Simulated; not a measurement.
# WH2O4 (tungstic acid): r2SCAN/def2-SVP (core potential)

What is the vertical ionisation energy of WH2O4 (tungstic acid) at r2SCAN/def2-SVP (core potential)? 

Program for the calculation: unnamed code.

## (1) Starting point

WH2O4: 7 atoms, total charge 0, spin state singlet. SMILES: `[O]=[W](=[O])([OH])[OH]`. Geometry: relaxed at PBE0-D4/def2-TZVP. This is one conformer, not always the lowest.

Bond lengths: O1–W2 1.704 Å, W2–O3 1.704 Å, W2–O4 1.881 Å, W2–O5 1.881 Å, O4–H6 0.960 Å, O5–H7 0.960 Å. Angles: O1–W2–O3 108.9°, O1–W2–O4 109.9°, O1–W2–O5 108.7°, O3–W2–O4 108.7°, O3–W2–O5 109.9°, O4–W2–O5 110.7°, W2–O4–H6 125.0°, W2–O5–H7 125.0°.

## (2) The energy at r2SCAN/def2-SVP (core potential)

Contents of in.yaml:

```yaml
basis:
  gaussian: {orbitals: def2-SVP}
crystal:
  periodic: [false, false, false]
  atoms:
    - {symbol: O, position_ang: [-1.405490, 1.320440, 0.101460]}
    - {symbol: W, position_ang: [-0.074460, 0.262990, 0.223380]}
    - {symbol: O, position_ang: [0.838560, 0.682730, 1.599940]}
    - {symbol: O, position_ang: [-0.678990, -1.507810, 0.417510]}
    - {symbol: O, position_ang: [0.980910, 0.441080, -1.323670]}
    - {symbol: H, position_ang: [-1.588940, -1.793310, 0.309900]}
    - {symbol: H, position_ang: [1.928400, 0.593870, -1.328530]}
hamiltonian: {xc: {name: r2SCAN}}
output: {orbitals: {seedname: orbitals}}
accuracy: high
```

The run is started by

```bash
dft run in.yaml --threads 1 --pin off --max-ram 3480MiB --events-out events.jsonl --progress --plain --runs-dir runs
```

Output:

```text
Warning: RAYON_NUM_THREADS=1 ignored (pool sized by the plan → 1); use --threads N
Functional definition: r2SCAN
  name "r2SCAN"
  parameter k0 = 0.174
  parameter k1 = 0.065
  parameter a1 = 4.9479
  exchange = r2scan_x(k0 = k0, k1 = k1, a1 = a1)
  correlation = r2scan_c
2166 factors; integrals over basis functions are off by at most 3.3e-9 eV
mean field evaluation 1: about -10020.5134 eV, gradient 1.1e2 eV
mean field evaluation 2: about -9807.9009 eV, gradient 3.2e2 eV
mean field evaluation 4: about -10040.5710 eV, gradient 3.1e1 eV
mean field evaluation 8: about -10042.3449 eV, gradient 4.6e-1 eV
mean field evaluation 16: about -10042.3534 eV, gradient 3.2e-4 eV
mean field -10042.35344786 eV, -369.0496822572 hartree, gradient 2.8e-8 eV, S^2 0.000000; 0 other end points of the search recorded, 0 dependent functions left out
reference -10042.35344935 eV, -369.0496823119 hartree; 24, 24 occupied and 74, 74 virtual orbitals, 2166 factors
Total energy: -10042.35344935 eV, -369.0496823119 hartree
```

Wall time 19 s (1 thread of Arm Neoverse V1, shared host); peak memory 0.37 GiB.

## (3) The doublet cation at the same level

Contents of molecule.yaml:

```yaml
crystal:
  periodic: [false, false, false]
  atoms:
    - {symbol: O, position_ang: [-1.405490, 1.320440, 0.101460]}
    - {symbol: W, position_ang: [-0.074460, 0.262990, 0.223380]}
    - {symbol: O, position_ang: [0.838560, 0.682730, 1.599940]}
    - {symbol: O, position_ang: [-0.678990, -1.507810, 0.417510]}
    - {symbol: O, position_ang: [0.980910, 0.441080, -1.323670]}
    - {symbol: H, position_ang: [-1.588940, -1.793310, 0.309900]}
    - {symbol: H, position_ang: [1.928400, 0.593870, -1.328530]}
basis:
  gaussian:
    orbitals: def2-SVP
output: {orbitals: {seedname: orbitals}}
hamiltonian:
  xc: {name: r2SCAN}
accuracy: high
magnetization:
  spin_polarized: true
  initial_magnetization: 1
total_charge: 1
```

The run is started by

```bash
dft run molecule.yaml --threads 1 --pin off --max-ram 3480MiB --events-out events.jsonl --progress --plain --runs-dir runs
```

Output:

```text
Warning: RAYON_NUM_THREADS=1 ignored (pool sized by the plan → 1); use --threads N
Functional definition: r2SCAN
  name "r2SCAN"
  parameter k0 = 0.174
  parameter k1 = 0.065
  parameter a1 = 4.9479
  exchange = r2scan_x(k0 = k0, k1 = k1, a1 = a1)
  correlation = r2scan_c
2165 factors; integrals over basis functions are off by at most 3.3e-9 eV
mean field evaluation 1: about -10006.4623 eV, gradient 8.4e1 eV
mean field evaluation 2: about -9785.4068 eV, gradient 2.2e2 eV
mean field evaluation 4: about -10011.8923 eV, gradient 6.7e1 eV
mean field evaluation 8: about -10031.3474 eV, gradient 3.8e0 eV
mean field evaluation 16: about -10031.4176 eV, gradient 2.2e-2 eV
mean field evaluation 32: about -10031.4176 eV, gradient 1.8e-6 eV
mean field evaluation 64: about -10031.0899 eV, gradient 8.0e0 eV
mean field -10031.41760643 eV, -368.6477974972 hartree, gradient 2.2e-8 eV, S^2 0.781271; 8 other end points of the search recorded, 0 dependent functions left out
reference -10031.41761814 eV, -368.6477979276 hartree; 24, 23 occupied and 74, 75 virtual orbitals, 2165 factors
Total energy: -10031.41761814 eV, -368.6477979276 hartree
```

Wall time 68 s (1 thread of Arm Neoverse V1, shared host); peak memory 0.62 GiB.

## (4) Outcome

Level: r2SCAN/def2-SVP (core potential).

| quantity | value |
| --- | --- |
| singlet WH2O4: total energy | -369.04968 Eh |
| singlet WH2O4: HOMO energy | -7.61 eV |
| singlet WH2O4: LUMO energy | -2.18 eV |
| singlet WH2O4: HOMO–LUMO gap | 5.43 eV |
| doublet cation: total energy | -368.64780 Eh |
| doublet cation: HOMO energy (highest over α and β) | -14.76 eV |
| doublet cation: LUMO energy (lowest over α and β) | -14.11 eV |
| doublet cation: ⟨S²⟩ | 0.781 |
| vertical ionisation energy (to the doublet cation) | 10.936 eV |

The vertical ionisation energy comes to 10.94 eV (252 kcal/mol). −ε(HOMO) before ionisation, 7.61 eV, is 3.33 eV below this ionisation energy.
